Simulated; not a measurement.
# As (buckled honeycomb monolayer, one sheet): Wannier functions and tight-binding models, part 2 of 3

Where do the localised orbitals of As (buckled honeycomb monolayer, one sheet) sit, how far are they spread, and how do the settings change that? Plan: PBE, valence s p on half of the atoms, 6×6×1; PBE, valence s p on half of the atoms, 12×12×1; PBE, all s p, disentangled, 6×6×1; r2SCAN, valence s p on half of the atoms, 6×6×1; r2SCAN, all s p, disentangled, 6×6×1; PBE with spin-orbit coupling, valence s p on half of the atoms, 6×6×1; PBE with spin-orbit coupling, all s p, disentangled, 6×6×1 (level, trial orbitals, Wannier mesh).

Plane waves, PAW; one sheet in a cell with vacuum, so ε is a mean over the cell's height. The steps go on from the part before.

## Step 4: PBE, all s p, disentangled, 6×6×1

Input file input.yaml:

```yaml
crystal:
  lattice:
    - [3.574901364, 0.0, 0.0]
    - [-1.787450682, 3.0959553972, 0.0]
    - [0.0, 0.0, 26.4156438]
  atoms:
    - { symbol: As, position: [0.3333333333, 0.6666666667, 0.3206195636] }
    - { symbol: As, position: [0.6666666667, 0.3333333333, 0.372447849] }
  periodic: [true, true, false]
kpoints:
  mp_grid: { grid: [6, 6, 1] }
  band_path:
    path:
      - [0, 0, 0]
      - [0.5, 0, 0]
      - [0.3333333333333, 0.3333333333333, 0]
      - [0, 0, 0]
    npoints: 10
hamiltonian:
  xc: pbe
scf:
  occupations: { method: fixed }
  n_extra_bands: 8
output:
  forces: false
  stress: false
  eigenvalues: true
  wannier:
    kmesh: [6, 6, 1]
    projections: [{ species: As, l: s, shell: 4 }, { species: As, l: p, shell: 4 }]
    minimise: true
    write_hr: true
    conv_tol: 1.0e-08
    max_iter: 3000
    disentanglement: { window: [-31.41, 12.26], frozen_window: [-13.41, -2.24] }
```

Standard output:

```text
scf.n_extra_bands = 8 over 15 filled bands (N_el = 30.0): the run solves 23 bands
Engine: dft, x86_64-unknown-linux-gnu
Pseudopotentials: kind: paw
Pseudopotential: As, paw, valence charge 15, recommended cutoff 420 eV (normal), As.paw
Functional definition: PBE
  parameter kappa = 0.804
  parameter beta = 0.06672455060314922
  exchange = pbe_x(kappa = kappa, mu = beta*pi^2/3)
  correlation = pbe_c(beta = beta)
Crystal: 2 atoms, lattice volume = 292.361 Å³
Basis set: ecut = 420 eV, 5591 PW (Γ)
Bands: 23, of which v1, the nominal top of the filled ones, is band 15 counted from 1 (14 counted from 0)
Symmetry: 12 space group operations
Space group: P-3m1 (ITA 164), of the structure as read, at distance tolerance 6.6e-5 Å
k-points: 7 of 36
Non-local potential: As, projectors of the file, l = 0: 2, l = 1: 2, l = 2: 3, l = 3: 1
PAW form: soft (Blöchl's): semilocal exchange-correlation on the pseudo side does not see the compensation charge
PAW one-centre angular grid: As, 590 points (default); XC on 64 Gauss nodes
Initial density: superposition of atomic densities (neutral atoms: chi_scale 0, normalization atom), corrected by the library's trained network
Initial wavefunctions: pseudopotential atomic-orbital guess
Functional: x = pbe(κ = 0.804, μ = 0.2195149727645171), c = pbe(β = 0.06672455060314922)
SCF iter   1: F=—  HF=-9712.236352 eV  |F-HF|=—  |Δ(HF+E_count)|=         —  Δρ=6.85e-4  dr2=1.75e-3  ethr=1.77e-3  ⟨swp⟩=6.3  Hψ=709  notcnv=0  defer=37
preconditioner: auto → none  [insulator: Δε(μ)=1.667 eV  Ē_g=11.258 eV  n_scr=14 (ndim 8)  ℏωp=6.9 eV  f_vac=0.796  ε∞_Penn≈1.4]
SCF iter   2: F=—  HF=-9712.235820 eV  |F-HF|=—  |Δ(HF+E_count)|=   5.32e-4  Δρ=3.29e-4  dr2=3.20e-4  ethr=5.82e-6  ⟨swp⟩=4.0  Hψ=403  notcnv=0  defer=41
SCF iter   3: F=—  HF=-9712.236034 eV  |F-HF|=—  |Δ(HF+E_count)|=   2.13e-4  Δρ=7.34e-5  dr2=1.88e-5  ethr=1.07e-6  ⟨swp⟩=3.4  Hψ=302  notcnv=0  defer=40
SCF iter   4: F=—  HF=-9712.236118 eV  |F-HF|=—  |Δ(HF+E_count)|=   8.42e-5  Δρ=2.32e-5  dr2=1.05e-6  ethr=6.27e-8  ⟨swp⟩=2.7  Hψ=283  notcnv=0  defer=40
SCF iter   5: F=—  HF=-9712.236120 eV  |F-HF|=—  |Δ(HF+E_count)|=   2.32e-6  Δρ=7.28e-6  dr2=1.10e-7  ethr=3.50e-9  ⟨swp⟩=3.0  Hψ=196  notcnv=0  defer=40
SCF iter   6: F=-9712.236120 eV  HF=-9712.236120 eV  |F-HF|=6.76e-9  |Δ(HF+E_count)|=   2.47e-7  Δρ=1.76e-6  dr2=2.09e-8  ethr=3.33e-10  ⟨swp⟩=17.9  Hψ=1213  notcnv=0
SCF 1 converged in 6 iterations: F = -9712.236120 eV  dr2 = 2.09e-8
NSCF: frozen V_eff on 31 k-points, pencils in batches of 32, up to order 104
NSCF: frozen V_eff on 10 k-points, pencils in batches of 32, up to order 92
the Wannier pass solved 10 of the 36 points of its mesh, and has the states at the others by symmetry: states obtained by the crystal's operations at points that were solved too leave a residual of 8.30e-13 eV (read by the count's bands and the next), within 6.67e-6 eV
NSCF: frozen V_eff on 10 k-points, pencils in batches of 32, up to order 124
the Wannier pass solved 10 of the 36 points of its mesh, and has the states at the others by symmetry: states obtained by the crystal's operations at points that were solved too leave a residual of 1.11e-12 eV (read by the count's bands and the next), within 6.67e-6 eV
NSCF: frozen V_eff on 10 k-points
the Wannier pass solved 10 of the 36 points of its mesh, and has the states at the others by symmetry: states obtained by the crystal's operations at points that were solved too leave a residual of 1.11e-12 eV (read by the count's bands and the next), within 6.67e-6 eV
NSCF: frozen V_eff on 10 k-points
the Wannier pass solved 10 of the 36 points of its mesh, and has the states at the others by symmetry: states obtained by the crystal's operations at points that were solved too leave a residual of 1.12e-12 eV (read by the count's bands and the next), within 6.67e-6 eV
SCF converged after 6 iterations
Free energy (F): -9712.236120 eV
Harris-Foulkes:  -9712.236120 eV  (|F-HF|=6.76e-9)
Internal energy: -9712.236120 eV  (E = F + TS)
E sigma→0 (E₀):  -9712.236120 eV
Fermi energy:    -5.409657 eV
--- Per-component energies (eV) ---
  E_band       = -915.366612
  E_kinetic    = 204.809443
  E_local      = -45023.896274  (includes V_loc(G=0)·N_el)
  E_nonlocal   = -1341.394724
  E_hartree    = 22468.423524
  E_xc         = -157.985967
  E_vxc        = -157.667892  (∫ρ·V_xc dr)
  E_paw        = -3669.211538  (= ΣΔE_a)
  E_vpaw       = 465.952808  (= ΣTr[D̂ρ^β])
  E_aug_tail   = 0.000014  (compensation charges beyond the density's cutoff)
  E_ewald      = 17807.019403
  E_smearing   = -0.000000  (= −TS)
  E_closure    = -0.000000  (closes the sum)
  Σ components = -9712.236120   (vs F -9712.236120, Δ=0.00e0)
--- Band table (eV; the first three rows and the last of 7) ---
  k-point 0: bands = ["-40.5300", "-40.5300", "-40.4871", "-40.4871", "-40.4365", "-40.4076", "-40.4076", "-40.3714", "-40.3532", "-40.3532", "-19.0583", "-12.5202", "-5.9170", "-5.4097", "-5.4097", "-3.3355", "-1.8089 (-1.8089°)", "-1.8089 (-1.8089°)", "-0.5327 (-0.5362°)", "-0.2489 (-0.2649°)", "0.6096", "0.7773", "2.0410"]
  k-point 1: bands = ["-40.5293", "-40.5217", "-40.4848", "-40.4805", "-40.4356", "-40.4121", "-40.4067", "-40.3759", "-40.3614", "-40.3538", "-18.6815", "-12.5051", "-7.6757", "-6.0954", "-5.7685", "-3.0687", "-1.1733 (-1.1733°)", "-1.1409 (-1.1409°)", "-0.0554 (-0.0594°)", "0.2097 (0.1928°)", "1.0385", "1.1877", "2.3786"]
  k-point 2: bands = ["-40.5273", "-40.5039", "-40.4750", "-40.4640", "-40.4339", "-40.4245", "-40.4055", "-40.3955", "-40.3728", "-40.3550", "-17.6125", "-13.2815", "-9.0925", "-6.9977", "-6.1095", "-3.7370", "-1.4687", "-0.7037", "1.0012 (0.9999°)", "1.2149 (1.2123°)", "2.0881", "2.2881", "2.8588"]
  k-point 6: bands = ["-40.5281", "-40.4682", "-40.4682", "-40.4570", "-40.4324", "-40.4324", "-40.4315", "-40.3893", "-40.3893", "-40.3579", "-15.3969", "-15.3969", "-9.8947", "-7.3775", "-7.3775", "-3.3324", "-0.6610", "-0.6610", "2.7686", "3.6335 (3.6335°)", "3.6335 (3.6335°)", "4.4302", "4.4681"]
  ° read free of the cell's end (the report's vacuum.weakly_bound_levels)
Wannier search: line search 1 of at most 3000: gauge-dependent spread (as the search counts it) 4.6650372 Å², largest recent change 9.1e-1 Å² and fall left 3.0e-3 Å² against conv_tol 1.0e-8 Å², 0 stops escaped
```

Run time: 39 s. Hardware: 1 × NVIDIA H100 80GB HBM3 with 2 threads of AMD EPYC 7R13 (Zen 3), shared host; peak host memory 1 GiB.

wannier.win, as written (k points left out):

```
! dft wannier90 interface
! projections by site (counted from 0) and shell: 0 4S, 1 4S, 0 4P, 1 4P
! states of the run's bands (counted from 1): 1-51
num_bands = 51
num_wann  = 8
num_iter  = 2000
conv_tol = 1e-8
conv_window = 5
dis_win_min = -31.41
dis_win_max = 12.26
dis_froz_min = -13.41
dis_froz_max = -2.24
dis_num_iter = 10000
guiding_centres = true
write_hr = true

begin unit_cell_cart
Ang
  3.574901363972495  0.0  0.0
  -1.7874506819862475  3.09595539722382  0.0
  0.0  0.0  26.4156438
end unit_cell_cart

begin atoms_frac
As  0.3333333333333333  0.6666666666666666  0.3206195636
As  0.6666666666666666  0.3333333333333333  0.372447849
end atoms_frac

mp_grid = 6 6 1
```

The windows are typed on the program's own energy scale, on which the last band filled by count tops at -5.41 eV.

The head of wannier.spreads.toml:

```toml
omega_i_ang2 = 10.579585957673089
omega_d_ang2 = 0.033101741922478764
omega_od_ang2 = 1.8513844122337775
omega_total_ang2 = 12.464072111829346
least_projectability = 0.8489115452978179
b_vectors_match_mmn = true
n_iter = 32
converged = true
rejected_fitted_steps = 0
dis_converged = true
dis_n_iter = 158
dis_n_moved = 0
dis_level_miss = 0.009803829511454577
```

The functions (centres in Å, on-site energies from the top of the filled bands):

| n | x | y | z | spread (Å²) | on-site (eV) | nearest atoms | distance (Å) |
| --- | --- | --- | --- | --- | --- | --- | --- |
| 1 | 0.000 | 2.064 | 9.024 | 1.536 | -2.467 | As1 | 0.55 |
| 2 | 1.787 | 1.032 | 9.284 | 1.536 | -2.467 | As2 | 0.55 |
| 3 | -0.526 | 2.368 | 8.252 | 1.565 | -1.619 | As1 | 0.65 |
| 4 | 0.526 | 2.368 | 8.252 | 1.565 | -1.619 | As1 | 0.65 |
| 5 | 0.000 | 1.456 | 8.252 | 1.565 | -1.619 | As1 | 0.65 |
| 6 | 2.314 | 0.728 | 10.056 | 1.565 | -1.619 | As2 | 0.65 |
| 7 | 1.261 | 0.728 | 10.056 | 1.565 | -1.619 | As2 | 0.65 |
| 8 | 1.787 | 1.640 | 10.056 | 1.565 | -1.619 | As2 | 0.65 |

The largest hoppings ⟨m, 0|H|n, R⟩, one of each Hermitian pair (signs follow the phases of the functions):

| m | n | R | distance (Å) | t (eV) |
| --- | --- | --- | --- | --- |
| 2 | 7 | 0 0 0 | 0.98 | 2.564 |
| 2 | 8 | 0 0 0 | 0.98 | -2.564 |
| 1 | 3 | 0 0 0 | 0.98 | 2.564 |
| 1 | 5 | 0 0 0 | 0.98 | 2.564 |
| 1 | 4 | 0 0 0 | 0.98 | -2.564 |
| 2 | 6 | 0 0 0 | 0.98 | -2.564 |
| 7 | 8 | 0 0 0 | 1.05 | 2.300 |
| 3 | 4 | 0 0 0 | 1.05 | 2.300 |
| 3 | 5 | 0 0 0 | 1.05 | -2.300 |
| 4 | 5 | 0 0 0 | 1.05 | 2.300 |
| 6 | 7 | 0 0 0 | 1.05 | 2.300 |
| 6 | 8 | 0 0 0 | 1.05 | -2.300 |
| 2 | 1 | 1 0 0 | 2.08 | -1.479 |
| 1 | 2 | 0 1 0 | 2.08 | -1.479 |

Interpolated bands at the corners of the path, eV from the top of the filled bands:

| point | e1 | e2 | e3 | e4 | e5 | e6 | e7 | e8 |
| --- | --- | --- | --- | --- | --- | --- | --- | --- |
| Γ | -13.51 | -7.11 | -0.51 | 0.00 | 0.00 | 2.07 | 3.67 | 3.67 |
| M | -11.11 | -9.14 | -3.41 | -1.93 | -1.54 | 2.00 | 3.76 | 4.95 |
| K | -9.97 | -9.97 | -4.49 | -1.97 | -1.97 | 2.08 | 5.38 | 5.38 |
| Γ | -13.51 | -7.11 | -0.51 | 0.00 | 0.00 | 2.07 | 3.67 | 3.67 |

Along the path each interpolated band stays within 0.14, 0.02, 0.04, 0.03, 0.02, 0.12, 0.63, 0.81 eV of the nearest computed level, from the lowest band up; bands outside the frozen window needn't match, and between the mesh's points a coarse mesh lets the others stray too.

## Step 5: r2SCAN, valence s p on half of the atoms, 6×6×1

Edit input.yaml of step 4 so:

```diff
@@ -19,6 +19,6 @@
 hamiltonian:
-  xc: pbe
+  xc: r2scan
 scf:
   occupations: { method: fixed }
-  n_extra_bands: 8
+  n_extra_bands: 6
 output:
@@ -29,3 +29,3 @@
     kmesh: [6, 6, 1]
-    projections: [{ species: As, l: s, shell: 4 }, { species: As, l: p, shell: 4 }]
+    projections: [{ site: 0, l: s, shell: 4 }, { site: 0, l: p, shell: 4 }]
     minimise: true
@@ -34,2 +34,5 @@
     max_iter: 3000
-    disentanglement: { window: [-31.41, 12.26], frozen_window: [-13.41, -2.24] }
+  write_density: true
+  write_potential: true
+  elf: true
+  volumetric_format: npy
```

Standard output, cut to the lines that bear on the results:

```text
scf.n_extra_bands = 6 over 15 filled bands (N_el = 30.0): the run solves 21 bands
[...]
[... 1 set-up line as earlier in the session ...]
Pseudopotential: As, paw, valence charge 15, recommended cutoff 500 eV (meta_gga), As.paw
Functional definition: r2SCAN
[...]
Crystal: 2 atoms, lattice volume = 292.361 Å³
Basis set: ecut = 500 eV, 7513 PW (Γ), exchange–correlation on 108×108×800 points (64 copies of the dense FFT grid, shifted against one another)
Bands: 21, of which v1, the nominal top of the filled ones, is band 15 counted from 1 (14 counted from 0)
[... 1 set-up line as earlier in the session ...]
[...]
WARN: The output density's exchange-correlation potential varies sharply where the density is thin. Do not read a vacuum level from v_tot or v_xc, or from such a field of the output density. On a cell that repeats whose density bears no net charge and no dipole along the vacuum's axis use [...]
SCF converged after 6 iterations
Free energy (F): -9729.108444 eV
[...]
E sigma→0 (E₀):  -9729.108444 eV
Fermi energy:    -5.692362 eV
[...]
--- Band table (eV; the first three rows and the last of 7) ---
[... band rows left out ...]
[...]
  ° read free of the cell's end (the report's vacuum.weakly_bound_levels)
Wannier search: line search 1 of at most 3000: gauge-dependent spread (as the search counts it) 2.5989584 Å², largest recent change 1.3e0 Å² and fall left 6.6e-2 Å² against conv_tol 1.0e-8 Å², 0 stops escaped
```

Run time: 37 s. Hardware: 1 × NVIDIA H100 80GB HBM3 with 2 threads of AMD EPYC 7R13 (Zen 3), shared host; peak host memory 1.4 GiB.

wannier.win names the bands that the functions span: combinations of 11-15 (counted from 1; 15 are filled). Combinations are drawn from entangled bands, so such a model needn't follow any one band.

The head of wannier.spreads.toml:

```toml
omega_i_ang2 = 7.069359295200343
omega_d_ang2 = 0.007451385689148064
omega_od_ang2 = 0.5795720380698348
omega_total_ang2 = 7.656382718959326
least_projectability = 0.5519138000824307
b_vectors_match_mmn = true
n_iter = 22
converged = true
rejected_fitted_steps = 0
```

The functions (centres in Å, on-site energies from the top of the filled bands):

| n | x | y | z | spread (Å²) | on-site (eV) | nearest atoms | distance (Å) |
| --- | --- | --- | --- | --- | --- | --- | --- |
| 1 | 0.000 | 2.064 | 8.125 | 1.695 | -5.901 | As1 | 0.34 |
| 2 | -0.860 | 1.568 | 9.177 | 1.987 | -5.841 | As1 | 1.22 |
| 3 | 0.860 | 1.568 | 9.177 | 1.987 | -5.841 | As1 | 1.22 |
| 4 | 0.000 | 3.057 | 9.177 | 1.987 | -5.841 | As1 | 1.22 |

Along the path each interpolated band stays within 0.65, 2.69, 0.59, 0.54 eV of the nearest computed level, from the lowest band up.

Misses of an eV or more mean that the model does not follow those bands.

## Step 6: r2SCAN, all s p, disentangled, 6×6×1

Edit input.yaml of step 5 so:

```diff
@@ -22,3 +22,3 @@
   occupations: { method: fixed }
-  n_extra_bands: 6
+  n_extra_bands: 8
 output:
@@ -29,3 +29,3 @@
     kmesh: [6, 6, 1]
-    projections: [{ site: 0, l: s, shell: 4 }, { site: 0, l: p, shell: 4 }]
+    projections: [{ species: As, l: s, shell: 4 }, { species: As, l: p, shell: 4 }]
     minimise: true
@@ -34,5 +34,2 @@
     max_iter: 3000
-  write_density: true
-  write_potential: true
-  elf: true
-  volumetric_format: npy
+    disentanglement: { window: [-31.69, 12.29], frozen_window: [-13.69, -2.21] }
```

Standard output, cut to the lines that bear on the results:

```text
scf.n_extra_bands = 8 over 15 filled bands (N_el = 30.0): the run solves 23 bands
[...]
[... 3 set-up lines as earlier in the session ...]
[...]
Crystal: 2 atoms, lattice volume = 292.361 Å³
Basis set: ecut = 500 eV, 7513 PW (Γ), exchange–correlation on 108×108×800 points (64 copies of the dense FFT grid, shifted against one another)
[...]
SCF converged after 6 iterations
Free energy (F): -9729.108444 eV
[...]
E sigma→0 (E₀):  -9729.108444 eV
Fermi energy:    -5.692366 eV
[...]
--- Band table (eV; the first three rows and the last of 7) ---
[... band rows left out ...]
[...]
  ° read free of the cell's end (the report's vacuum.weakly_bound_levels)
Wannier search: line search 1 of at most 3000: gauge-dependent spread (as the search counts it) 4.6657167 Å², largest recent change 9.1e-1 Å² and fall left 2.8e-3 Å² against conv_tol 1.0e-8 Å², 0 stops escaped
```

It took 50 s on 1 × NVIDIA H100 80GB HBM3 with 2 threads of AMD EPYC 7R13 (Zen 3), shared host; peak host memory 1.4 GiB.

The windows are typed on the program's own energy scale, on which the last band filled by count tops at -5.69 eV.

The head of wannier.spreads.toml:

```toml
omega_i_ang2 = 10.347806996404358
omega_d_ang2 = 0.03176134571220384
omega_od_ang2 = 1.8360111975057734
omega_total_ang2 = 12.215579539622336
least_projectability = 0.8523393955234937
b_vectors_match_mmn = true
n_iter = 34
converged = true
rejected_fitted_steps = 0
dis_converged = true
dis_n_iter = 160
dis_n_moved = 0
dis_level_miss = 0.009774754508934468
```

The functions (centres in Å, on-site energies from the top of the filled bands):

| n | x | y | z | spread (Å²) | on-site (eV) | nearest atoms | distance (Å) |
| --- | --- | --- | --- | --- | --- | --- | --- |
| 1 | 0.000 | 2.064 | 9.034 | 1.511 | -2.419 | As1 | 0.56 |
| 2 | 1.787 | 1.032 | 9.274 | 1.511 | -2.419 | As2 | 0.56 |
| 3 | -0.524 | 2.367 | 8.252 | 1.532 | -1.602 | As1 | 0.64 |
| 4 | 0.524 | 2.367 | 8.252 | 1.532 | -1.602 | As1 | 0.64 |
| 5 | 0.000 | 1.459 | 8.252 | 1.532 | -1.602 | As1 | 0.64 |
| 6 | 2.312 | 0.729 | 10.056 | 1.532 | -1.602 | As2 | 0.64 |
| 7 | 1.263 | 0.729 | 10.056 | 1.532 | -1.602 | As2 | 0.64 |
| 8 | 1.787 | 1.637 | 10.056 | 1.532 | -1.602 | As2 | 0.64 |

Along the path each interpolated band stays within 0.10, 0.02, 0.04, 0.03, 0.01, 0.12, 0.64, 0.82 eV of the nearest computed level, from the lowest band up; bands outside the frozen window needn't match, and between the mesh's points a coarse mesh lets the others stray too.

(Continued in part 3 of 3.)
